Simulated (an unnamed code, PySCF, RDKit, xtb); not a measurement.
# Which structure has the formula SiCClF3?

Only the formula SiCClF3 is given. Aim: find the structure of lowest free energy at 400 K, then its properties.

Plan: many cheap relaxations first (GFN2-xTB), then density-functional screening, relaxation at r2SCAN-D4/def2-SVP, vibrations and a final energy. The numbers are computed, not measured.

7 further runs of the same task are left out: 7 set aside as unsound or not needed.

**1. Candidates**

A program enumerates the bonding patterns with one Lewis structure each (two rings at most, one unusual centre or charged pair), with their diastereomers. O–O, O–halogen and N–halogen bonds and N–N–N chains are not drawn. That gives 8 candidates.

```
label               SMILES     spin
 c042       F[Si]C(F)(F)Cl  singlet
 c141      FC(Cl)=[Si](F)F  singlet
 c218       F[Si]C(F)(F)Cl  triplet
 c280      FC(F)=[Si](F)Cl  singlet
 c412  F[Si-](F)(F)=[C+]Cl  singlet
 c555  F[C+]=[Si-](F)(F)Cl  singlet
 c673       FC(F)(F)[Si]Cl  singlet
 c801       FC(F)(F)[Si]Cl  triplet
```

Candidates are built by distance geometry, with a force field where one applies, in up to four conformers (letters a to d). 10 starts with atoms placed at random are added, to find patterns that the rules miss.

**2. First filter: tight binding**

All 22 starts are relaxed the same way. One of them, c674 (atoms placed at random), in full:

start.xyz reads:

```xyz
6
c674
C      2.042140    -0.027360    -0.085320
Cl     0.452510    -0.780090     1.439120
F     -0.994340    -0.584330     0.437220
F     -0.405450     1.319960     1.309300
F     -0.212040    -0.368830    -1.282220
Si     0.187210     1.149710    -0.169780
```

Run with:

```bash
$ xtb start.xyz --gfn 2 --opt
```

The program printed, cut to the lines that bear on the results:

```text
* xtb version 6.7.1
[...]
          :  # basis functions                  36          :
[...]
          :  # electrons                        36          :
[...]
          :  Hamiltonian                  GFN2-xTB          :
[...]
          :  net charge                          0          :
          :  unpaired electrons                  0          :
[...]
   *** convergence criteria satisfied after 29 iterations ***
[...]
   *** GEOMETRY OPTIMIZATION CONVERGED AFTER 29 ITERATIONS ***
[...]
   *** convergence criteria satisfied after 3 iterations ***
[...]
         ::                     SUMMARY                     ::
         :::::::::::::::::::::::::::::::::::::::::::::::::::::
         :: total energy             -22.662598957792 Eh    ::
         :: gradient norm              0.000716601718 Eh/a0 ::
         :: HOMO-LUMO gap              0.607068746676 eV    ::
         ::.................................................::
         :: SCC energy               -22.731367131520 Eh    ::
         :: -> isotropic ES            0.047058746600 Eh    ::
         :: -> anisotropic ES         -0.000286727010 Eh    ::
         :: -> anisotropic XC         -0.001893307207 Eh    ::
         :: -> dispersion             -0.004280806692 Eh    ::
         :: repulsion energy           0.068768173728 Eh    ::
         :: add. restraining           0.000000000000 Eh    ::
         :: total charge              -0.000000000000 e     ::
         :::::::::::::::::::::::::::::::::::::::::::::::::::::
[...]
        18        2.0000           -0.4001806             -10.8895 (HOMO)
        19        0.0000           -0.3778712             -10.2824 (LUMO)
[...]
     #   Z          covCN         q      C6AA      α(0)
     1   6 C        1.772    -0.092    33.793     9.398
     2  17 Cl       0.957     0.096    96.360    15.018
     3   9 F        0.705    -0.226    11.521     4.008
     4   9 F        0.705    -0.232    11.579     4.018
     5   9 F        0.705    -0.231    11.573     4.017
     6  14 Si       3.058     0.685   155.502    27.041
[...]
     #   Z sym  total        # sym  WBO       # sym  WBO       # sym  WBO
 ---------------------------------------------------------------------------
     1   6 C    2.784 --     2 Cl   1.603     6 Si   1.036
     2  17 Cl   1.639 --     1 C    1.603
     3   9 F    1.242 --     6 Si   1.099
     4   9 F    1.234 --     6 Si   1.103
     5   9 F    1.235 --     6 Si   1.104
     6  14 Si   4.365 --     5 F    1.104     4 F    1.103     3 F    1.099
                             1 C    1.036
 ---------------------------------------------------------------------------
[...]
molecular dipole:
                 x           y           z       tot (Debye)
 q only:        0.770      -0.557       0.516
   full:        0.654      -0.971       0.817       3.630
molecular quadrupole (traceless):
[...]
          | TOTAL ENERGY              -22.662598957792 Eh   |
          | GRADIENT NORM               0.000716601718 Eh/α |
          | HOMO-LUMO GAP               0.607068746676 eV   |
           -------------------------------------------------
[...]
```

**3. What the search left**

20 of the 22 relaxations converged; 5 ended on a minimum already found. 15 distinct structures remain:

| label | start | SMILES after | spin | energy (kcal/mol) | note |
| --- | --- | --- | --- | --- | --- |
| c412a | drawn and random | [F][Si]([F])([F])[C][Cl] ‡ | singlet | 0.0 |  |
| c141a | drawn and random | FC(Cl)=[Si](F)F | singlet | 7.3 |  |
| c280a | drawn | FC(F)=[Si](F)Cl | singlet | 15.3 |  |
| c555a | drawn | [F][C][Si]([F])([F])[Cl] ‡ | singlet | 24.7 |  |
| c614 | random and drawn | F[Si]C(F)(F)Cl | singlet | 26.4 |  |
| c042b | drawn | F[Si]C(F)(F)Cl | singlet | 28.1 |  |
| c673a | drawn | FC(F)(F)[Si]Cl | singlet | 30.1 |  |
| c181 | random | [F][Si][Cl][C]([F])[F] ‡ | singlet | 54.4 |  |
| c024 | random | [F][Si][Cl][C]([F])[F] ‡ | singlet | 54.4 |  |
| c202 | random | [F].[F][Si]([F])[C][Cl] ‡ | singlet | 63.3 | loosely bound |
| c801a | drawn | FC(F)(F)[Si]Cl | triplet | 83.5 |  |
| c218c | drawn | F[Si]C(F)(F)Cl | triplet | 86.2 |  |
| c652 | random | [F].[F][Si][C]([F])[Cl] ‡ | singlet | 86.8 | fell apart |
| c218b | drawn | F[Si]C(F)(F)Cl | triplet | 88.0 |  |
| c747 | random | FC#[Si]F.FCl | singlet | 126.6 | fell apart |

‡ marks the bonded skeleton alone, with all bonds drawn single: no Lewis structure was assigned that passes a check against the bond lengths.

GFN2-xTB has no spin polarisation, so it can't rank spin states and is rough for open shells.

**4. Second filter: single points**

A choice of the minima (the low ones first, few conformers of a pattern, up to a cap) and the lowest that fell apart get a single point at r2SCAN-D4/def2-SVP on the tight-binding geometry, and one at HF/STO-3G for comparison. The lowest singlets are also tried as triplets at the same geometry (label ending in t). The first, c412a:

input.yaml reads:

```yaml
crystal:
  periodic: [false, false, false]
  atoms:
    - {symbol: C, position_ang: [-1.834922, -2.741253, -0.577385]}
    - {symbol: Cl, position_ang: [-2.151850, -3.105113, -2.131784]}
    - {symbol: F, position_ang: [-2.492579, -0.584604, 1.092370]}
    - {symbol: F, position_ang: [-0.029132, -1.008638, 0.694757]}
    - {symbol: F, position_ang: [-1.376289, 0.284440, -0.966633]}
    - {symbol: Si, position_ang: [-1.443567, -0.997418, -0.022726]}
basis:
  gaussian: {orbitals: def2-SVP}
hamiltonian: {xc: {name: r2SCAN}, dispersion: d4}
scf: {lower_state_search: off}
output: {orbitals: {seedname: orbitals}}
```

Run with:

```bash
$ dft run input.yaml --threads 1 --pin off --max-ram 2610MiB --events-out events.jsonl --progress --plain --runs-dir runs
```

The program printed, cut to the lines that bear on the results:

```text
Warning: RAYON_NUM_THREADS=1 ignored (pool sized by the plan → 1); use --threads N
Functional definition: r2SCAN
  name "r2SCAN"
[...]
993 factors; their error is unknown
[...]
mean field -29569.74180153 eV, -1086.6679681155 hartree, gradient 7.3e-6 eV, S^2 0.000000; 0 other end points of the search recorded, 0 dependent functions left out
reference -29569.74180804 eV, -1086.6679683544 hartree; 32, 32 occupied and 60, 60 virtual orbitals, 993 factors
Total energy: -29569.77996848 eV, -1086.6693707249 hartree
Checks for a lower state left out: stability, starts, cluster_reference, orbital_swaps, neighbouring_geometries, increment
```

Run time: 2.2 s. Hardware: 1 thread of Intel Xeon Platinum 8259CL at 2.50GHz (Skylake/Cascade Lake), shared host.

Relative energies in kcal/mol, each column from its lowest structure that stays in one piece:

```
 label                      SMILES     spin  GFN2-xTB  HF/STO-3G  r2SCAN-D4/def2-SVP
c412at  [F][Si]([F])([F])[C][Cl] ‡  triplet         –          –                 0.0
 c412a  [F][Si]([F])([F])[C][Cl] ‡  singlet       0.0       56.7                16.5
c555at  [F][C][Si]([F])([F])[Cl] ‡  triplet         –          –                18.0
 c555a  [F][C][Si]([F])([F])[Cl] ‡  singlet      24.7       15.3                28.0
 c141a             FC(Cl)=[Si](F)F  singlet       7.3       39.3                32.0
 c280a             FC(F)=[Si](F)Cl  singlet      15.3       17.6                36.4
  c614              F[Si]C(F)(F)Cl  singlet      26.4        0.0                44.3
 c042b              F[Si]C(F)(F)Cl  singlet      28.1        1.7                45.8
c141at             FC(Cl)=[Si](F)F  triplet         –          –                57.4
  c652   [F].[F][Si][C]([F])[Cl] ‡  singlet      86.8      211.0               132.3
```

‡ marks the bonded skeleton alone, with all bonds drawn single: no Lewis structure was assigned that passes a check against the bond lengths.

**5. Relaxing the best candidates**

3 candidates are relaxed at r2SCAN-D4/def2-SVP (chosen among the lowest in one piece, with other spins of them). The first, c412at:

input.yaml: that of step 4 with these lines changed.

```diff
@@ -10,5 +10,11 @@
 basis:
-  gaussian: {orbitals: def2-SVP}
-hamiltonian: {xc: {name: r2SCAN}, dispersion: d4}
-scf: {lower_state_search: off}
-output: {orbitals: {seedname: orbitals}}
+  gaussian:
+    orbitals: def2-SVP
+magnetization:
+  spin_polarized: true
+  initial_magnetization: 2
+hamiltonian:
+  xc: r2scan
+  dispersion: d4
+relax:
+  f_tol: 0.003
```

Run with:

```bash
$ dft run input.yaml --threads 1 --pin off --max-ram 2610MiB --events-out events.jsonl --progress --plain --runs-dir runs
```

The program printed, cut to the lines that bear on the results:

```text
Warning: RAYON_NUM_THREADS=1 ignored (pool sized by the plan → 1); use --threads N
[...]
[... 2 set-up lines as earlier in the session ...]
[...]
993 factors; their error is unknown
[...]
mean field -29570.45562692 eV, -1086.6942007147 hartree, gradient 7.1e-5 eV, S^2 2.009691; 0 other end points of the search recorded, 0 dependent functions left out
[...]
reference -29570.45563409 eV, -1086.6942009781 hartree; 33, 31 occupied and 59, 61 virtual orbitals, 993 factors
relax step   1: F+E_penalty+E_count = -29570.49378737 eV  Δ(F+E_penalty+E_count) = +0.000e0 eV  max|allowed force component| = 2.039e0 eV/Å  Δτ_max = 0.0000 Å  (32 SCF iters, accepted)
[...]
relax step   5: F+E_penalty+E_count = -29570.84119898 eV  Δ(F+E_penalty+E_count) = -5.059e-3 eV  max|allowed force component| = 2.534e-2 eV/Å  Δτ_max = 0.0120 Å  (36 SCF iters, accepted)
[...]
993 factors; their error is unknown
[...]
mean field -29570.81581992 eV, -1086.7074375633 hartree, gradient 1.1e-5 eV, S^2 2.011452; 1 other end points of the search recorded, 0 dependent functions left out
[...]
reference -29570.81582715 eV, -1086.7074378288 hartree; 33, 31 occupied and 59, 61 virtual orbitals, 993 factors
Total energy: -29570.85370680 eV, -1086.7088298803 hartree
Atom 0 at    -1.493302    -2.516451    -0.894347 Å, force    -0.000371    -0.000148     0.000151 eV/Å
Atom 1 at    -2.501129    -3.290100    -1.950797 Å, force     0.000326     0.000149    -0.000233 eV/Å
Atom 2 at    -2.609461    -0.728742     1.004711 Å, force     0.000073     0.000094     0.000126 eV/Å
Atom 3 at    -0.033056    -0.975205     0.880668 Å, force     0.000048    -0.000029    -0.000114 eV/Å
Atom 4 at    -1.317594     0.314558    -0.962493 Å, force    -0.000120    -0.000226    -0.000164 eV/Å
Atom 5 at    -1.373796    -0.956647     0.010857 Å, force     0.000044     0.000160     0.000234 eV/Å
Dipole moment:    -0.132303    -0.269808    -0.228123 e Å
```

Run time: 3.1 min. Hardware: 1 thread of Intel Xeon Platinum 8259CL at 2.50GHz (Skylake/Cascade Lake), shared host.

Energy change by step (eV): 0.0000, -0.2602, -0.3412, -0.3424, -0.3474, -0.3475, -0.3475, -0.3475, -0.3477, -0.3486, -0.3504, -0.3550, -0.3560, -0.3591, -0.3206, -0.3597, -0.3598, -0.3591, -0.3599.

After the run. Bond lengths: C1–Cl2 1.652 Å, C1–Si6 1.807 Å, F3–Si6 1.602 Å, F4–Si6 1.598 Å, F5–Si6 1.602 Å. Angles: Cl2–C1–Si6 139.9°, C1–Si6–F3 112.5°, C1–Si6–F4 108.5°, C1–Si6–F5 112.5°, F3–Si6–F4 108.1°, F3–Si6–F5 106.9°, F4–Si6–F5 108.1°.

**6. Ranking at r2SCAN-D4/def2-SVP**

```
 label     spin  r2SCAN-D4/def2-SVP (kcal/mol)  r2SCAN-D4/def2-SVP, relaxed (kcal/mol)     time
c412at  triplet                            0.0                                     0.0  3.1 min
c555at  triplet                           18.0                                    17.2  2.3 min
 c412a  singlet                           16.5                                    21.7     30 s
```

c412at: Bond lengths: C1–Cl2 1.652 Å, C1–Si6 1.807 Å, F3–Si6 1.602 Å, F4–Si6 1.598 Å, F5–Si6 1.602 Å. Angles: Cl2–C1–Si6 139.9°, C1–Si6–F3 112.5°, C1–Si6–F4 108.5°, C1–Si6–F5 112.5°, F3–Si6–F4 108.1°, F3–Si6–F5 106.9°, F4–Si6–F5 108.1°.

c555at: Bond lengths: C1–F3 1.302 Å, C1–Si6 1.825 Å, Cl2–Si6 2.035 Å, F4–Si6 1.602 Å, F5–Si6 1.606 Å. Angles: F3–C1–Si6 131.5°, C1–Si6–Cl2 112.1°, C1–Si6–F4 106.6°, C1–Si6–F5 112.6°, Cl2–Si6–F4 110.5°, Cl2–Si6–F5 108.2°, F4–Si6–F5 106.7°.

c412a: Bond lengths: C1–Cl2 1.685 Å, C1–Si6 1.889 Å, F3–Si6 1.601 Å, F4–Si6 1.601 Å, F5–Si6 1.605 Å. Angles: Cl2–C1–Si6 113.0°, C1–Si6–F3 106.5°, C1–Si6–F4 106.5°, C1–Si6–F5 118.8°, F3–Si6–F4 109.6°, F3–Si6–F5 107.6°, F4–Si6–F5 107.6°.

**7. Harmonic analysis of the finalists**

The lowest few in one piece go on as finalists. Harmonic vibrations at r2SCAN-D4/def2-SVP test each finalist and give the zero-point energy and the thermal terms. The first, c412at:

input.yaml reads:

```yaml
crystal:
  periodic: [false, false, false]
  atoms:
    - {symbol: C, position_ang: [-1.493302, -2.516451, -0.894347]}
    - {symbol: Cl, position_ang: [-2.501129, -3.290100, -1.950797]}
    - {symbol: F, position_ang: [-2.609461, -0.728742, 1.004711]}
    - {symbol: F, position_ang: [-0.033056, -0.975205, 0.880668]}
    - {symbol: F, position_ang: [-1.317594, 0.314558, -0.962493]}
    - {symbol: Si, position_ang: [-1.373796, -0.956647, 0.010857]}
basis:
  gaussian:
    orbitals: def2-SVP
magnetization:
  spin_polarized: true
  initial_magnetization: 2
hamiltonian:
  xc: {name: r2SCAN}
  dispersion: d4
scf:
  lower_state_search: off
phonons: {}
```

Run with:

```bash
$ dft run input.yaml --threads 1 --pin off --max-ram 2610MiB --events-out events.jsonl --progress --plain --runs-dir runs
```

The program printed, cut to the lines that bear on the results:

```text
Warning: RAYON_NUM_THREADS=1 ignored (pool sized by the plan → 1); use --threads N
[... 2 set-up lines as earlier in the session ...]
[...]
993 factors; their error is unknown
[...]
mean field -29570.81579569 eV, -1086.7074366729 hartree, gradient 9.1e-6 eV, S^2 2.011454; 0 other end points of the search recorded, 0 dependent functions left out
[...]
reference -29570.81580289 eV, -1086.7074369375 hartree; 33, 31 occupied and 59, 61 virtual orbitals, 993 factors
[...]
993 factors; their error is unknown
mean field -29570.81575261 eV, -1086.7074350897 hartree, gradient 1.8e-6 eV, S^2 2.011438; 0 other end points of the search recorded, 0 dependent functions left out
[...]
reference -29570.81575981 eV, -1086.7074353543 hartree; 33, 31 occupied and 59, 61 virtual orbitals, 993 factors
[...]
993 factors; their error is unknown
[...]
reference -29570.81564407 eV, -1086.7074311008 hartree; 33, 31 occupied and 59, 61 virtual orbitals, 993 factors
Total energy: -29570.85368254 eV, -1086.7088289890 hartree
Atom 0 at    -1.493302    -2.516451    -0.894347 Å, force    -0.000998     0.000084     0.000216 eV/Å
Atom 1 at    -2.501129    -3.290100    -1.950797 Å, force     0.000581    -0.000110    -0.000372 eV/Å
Atom 2 at    -2.609461    -0.728742     1.004711 Å, force     0.000154    -0.000069     0.000026 eV/Å
Atom 3 at    -0.033056    -0.975205     0.880668 Å, force    -0.000757    -0.000052    -0.000736 eV/Å
Atom 4 at    -1.317594     0.314558    -0.962493 Å, force    -0.000114    -0.000426    -0.000086 eV/Å
Atom 5 at    -1.373796    -0.956647     0.010857 Å, force     0.001134     0.000574     0.000952 eV/Å
Dipole moment:    -0.132281    -0.269787    -0.228112 e Å
Vibrations: 39.03 98.43 238.08 245.20 324.58 331.94 386.42 560.12 842.57 984.32 999.59 1176.09 cm⁻¹, zero-point energy 0.385987 eV
Checks for a lower state left out: stability, starts, cluster_reference, orbital_swaps, neighbouring_geometries, increment
```

Wall time 2.7 min (1 thread of Intel Xeon Platinum 8259CL at 2.50GHz (Skylake/Cascade Lake), shared host).

**8. Thermal terms of the finalists**

At 400 K and 1 atm, ideal gas, rigid rotor and harmonic oscillator:

```csv
label,SMILES,spin,point group,lowest mode (cm⁻¹),zero-point (kcal/mol),G − E (kcal/mol)
c412at,[F][Si]([F])([F])[C][Cl] ‡,triplet,Cs,39,8.9,-21.8
c555at,[F][C][Si]([F])([F])[Cl] ‡,triplet,C1,47,8.8,-22.3
c412a,[F][Si]([F])([F])[C][Cl] ‡,singlet,Cs,37,8.5,-21.3
```

Chiral structures get −RT ln 2 for their mirror image.

‡ marks the bonded skeleton alone, with all bonds drawn single: no Lewis structure was assigned that passes a check against the bond lengths.

**9. Last filter: a higher level**

Single points at CCSD(T)/def2-SVP + MP2/def2-TZVPP - MP2/def2-SVP on the refined geometries decide the order.

c412at, CCSD(T)/def2-SVP:

input.yaml: that of step 7 with these lines changed.

```diff
@@ -1 +1,4 @@
+basis:
+  gaussian:
+    orbitals: def2-SVP
 crystal:
@@ -9,5 +12,4 @@
     - {symbol: Si, position_ang: [-1.373796, -0.956647, 0.010857]}
-basis:
-  gaussian:
-    orbitals: def2-SVP
+scf:
+  omitted_lower_state_checks: [cluster_reference]
 magnetization:
@@ -15,7 +17,4 @@
   initial_magnetization: 2
-hamiltonian:
-  xc: {name: r2SCAN}
-  dispersion: d4
-scf:
-  lower_state_search: off
-phonons: {}
+correlation:
+  method: ccsd_t
+  frozen_orbitals: {Cl: 5, Si: 5, F: 1, C: 1}
```

Run with:

```bash
$ dft run input.yaml --threads 1 --pin off --max-ram 2610MiB --events-out events.jsonl --progress --plain --runs-dir runs
```

The program printed, cut to the lines that bear on the results:

```text
Warning: RAYON_NUM_THREADS=1 ignored (pool sized by the plan → 1); use --threads N
Functional definition: HF
  name "HF"
[...]
854 factors; integrals over basis functions are off by at most 8.0e-4 eV
[...]
mean field -29503.08014347 eV, -1084.2181973665 hartree, gradient 4.0e-6 eV, S^2 2.024130; 0 other end points of the search recorded, 0 dependent functions left out
14 core orbitals not correlated: weight in the atoms' cores, before any rotation towards them, 1.000 or more for the frozen orbitals, at most 0.000 for the correlated occupied ones
reference -29503.08014347 eV, -1084.2181973665 hartree; 19, 17 occupied and 59, 61 virtual orbitals, 854 factors
second order -23.22063492 eV of doubles, -0.00000000 eV of singles
cycle   1  -23.40347685 eV  change   -1.8e-1 eV  update   1.1e-1
[...]
cycle  10  -24.03611216 eV  change    2.6e-5 eV  update   2.9e-5
perturbative correction -0.45620374 eV, -0.0167651780 hartree
Total energy: -29527.57245937 eV, -1085.1182733742 hartree
Checks for a lower state left out: cluster_reference
```

Wall time 38 s (1 thread of Intel Xeon Platinum 8259CL at 2.50GHz (Skylake/Cascade Lake), shared host); peak memory 0.71 GiB.

**10. c412at at MP2/def2-TZVPP**

input.yaml: that of step 9 with these lines changed.

```diff
@@ -1,4 +1 @@
-basis:
-  gaussian:
-    orbitals: def2-SVP
 crystal:
@@ -12,4 +9,5 @@
     - {symbol: Si, position_ang: [-1.373796, -0.956647, 0.010857]}
-scf:
-  omitted_lower_state_checks: [cluster_reference]
+basis:
+  gaussian:
+    orbitals: def2-TZVPP
 magnetization:
@@ -18,3 +16,3 @@
 correlation:
-  method: ccsd_t
+  method: mp2
   frozen_orbitals: {Cl: 5, Si: 5, F: 1, C: 1}
```

Run with:

```bash
$ dft run input.yaml --threads 1 --pin off --max-ram 2610MiB --events-out events.jsonl --progress --plain --runs-dir runs
```

The program printed:

```text
Warning: RAYON_NUM_THREADS=1 ignored (pool sized by the plan → 1); use --threads N
[... 2 set-up lines as earlier in the session ...]
  exchange = exact_x
  correlation = 0
1320 factors; integrals over basis functions are off by at most 6.5e-4 eV
mean field evaluation 1: about -29518.2594 eV, gradient 3.1e1 eV
mean field evaluation 2: about -29518.2673 eV, gradient 3.1e1 eV
mean field evaluation 4: about -29522.2644 eV, gradient 3.7e0 eV
mean field evaluation 8: about -29522.5111 eV, gradient 3.3e-1 eV
mean field -29522.51335706 eV, -1084.9323547935 hartree, gradient 3.3e-6 eV, S^2 2.029040; 0 other end points of the search recorded, 0 dependent functions left out
14 core orbitals not correlated: weight in the atoms' cores, before any rotation towards them, 1.000 or more for the frozen orbitals, at most 0.000 for the correlated occupied ones
reference -29522.51335706 eV, -1084.9323547935 hartree; 19, 17 occupied and 175, 177 virtual orbitals, 1320 factors
second order -31.08819220 eV of doubles, -0.00000000 eV of singles
Total energy: -29553.60154925 eV, -1086.0748247844 hartree
```

Wall time 13 s (1 thread of Intel Xeon Platinum 8259CL at 2.50GHz (Skylake/Cascade Lake), shared host); peak memory 0.55 GiB.

(Continued in part 2 of 2.)
